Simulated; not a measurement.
# CH9FOSi3: the cost of one run

Program: an electronic-structure code. Level of theory: RKS PBE-D4/STO-3G. These are calculated values, not measurements.

## 1. The starting structure

Bond lengths: C1–Si2 1.817 Å, Si2–Si3 2.298 Å, Si3–Si4 2.224 Å, Si4–O5 1.636 Å, Si4–F6 1.670 Å, C1–H7 1.139 Å, C1–H8 1.090 Å, C1–H9 1.042 Å, Si2–H10 1.462 Å, Si2–H11 1.489 Å, Si3–H12 1.526 Å, Si3–H13 1.485 Å, Si4–H14 1.464 Å, O5–H15 0.980 Å. Angles (14 of 25 angles, heavy atoms first): C1–Si2–Si3 111.2°, Si2–Si3–Si4 106.6°, Si3–Si4–O5 115.4°, Si3–Si4–F6 109.6°, O5–Si4–F6 103.1°, C1–Si2–H10 110.9°, C1–Si2–H11 106.9°, Si3–Si2–H10 109.6°, Si3–Si2–H11 110.1°, Si2–C1–H7 109.1°, Si2–C1–H8 111.2°, Si2–C1–H9 115.5°, Si2–Si3–H12 110.3°, Si2–Si3–H13 110.8°.

As a file:

```xyz
15

C    -0.7930   -2.0718    0.8189
Si    0.7351   -1.6039   -0.0461
Si    1.2015    0.6278    0.2424
Si   -0.3513    1.7532   -0.8840
O    -0.2759    3.3819   -0.7462
F    -1.8618    1.3915   -0.2706
H    -1.6600   -1.4644    0.3995
H    -0.7507   -1.7956    1.8725
H    -1.0654   -3.0746    0.7378
H     0.6390   -1.9030   -1.4738
H     1.8295   -2.4333    0.5309
H     1.2558    0.9705    1.7284
H     2.5383    0.9633   -0.3096
H    -0.4420    1.4067   -2.3037
H    -1.0209    3.8009   -0.2671
```

## 2. Relaxing the start

Input file input.yaml:

```yaml
crystal:
  periodic: [false, false, false]
  atoms:
    - { symbol: C, position_ang: [-0.793, -2.0718, 0.8189] }
    - { symbol: Si, position_ang: [0.7351, -1.6039, -0.0461] }
    - { symbol: Si, position_ang: [1.2015, 0.6278, 0.2424] }
    - { symbol: Si, position_ang: [-0.3513, 1.7532, -0.884] }
    - { symbol: O, position_ang: [-0.2759, 3.3819, -0.7462] }
    - { symbol: F, position_ang: [-1.8618, 1.3915, -0.2706] }
    - { symbol: H, position_ang: [-1.66, -1.4644, 0.3995] }
    - { symbol: H, position_ang: [-0.7507, -1.7956, 1.8725] }
    - { symbol: H, position_ang: [-1.0654, -3.0746, 0.7378] }
    - { symbol: H, position_ang: [0.639, -1.903, -1.4738] }
    - { symbol: H, position_ang: [1.8295, -2.4333, 0.5309] }
    - { symbol: H, position_ang: [1.2558, 0.9705, 1.7284] }
    - { symbol: H, position_ang: [2.5383, 0.9633, -0.3096] }
    - { symbol: H, position_ang: [-0.442, 1.4067, -2.3037] }
    - { symbol: H, position_ang: [-1.0209, 3.8009, -0.2671] }
basis:
  gaussian: { orbitals: STO-3G }
hamiltonian:
  xc: pbe
  dispersion: d4
relax:
  f_tol: 0.02
  max_steps: 40
scf:
  lower_state_search: "off"
output:
  orbitals: {}
```

Run with:

```bash
$ dft run input.yaml --threads 1 --pin off --max-ram 2048MiB --backend cpu --events-out ev --progress --plain --runs-dir out
```

What time and memory should one allow on 1 thread of Intel Xeon Platinum 8488C (Sapphire Rapids), shared host?

About 59 s, with a peak of 0.16 GiB.
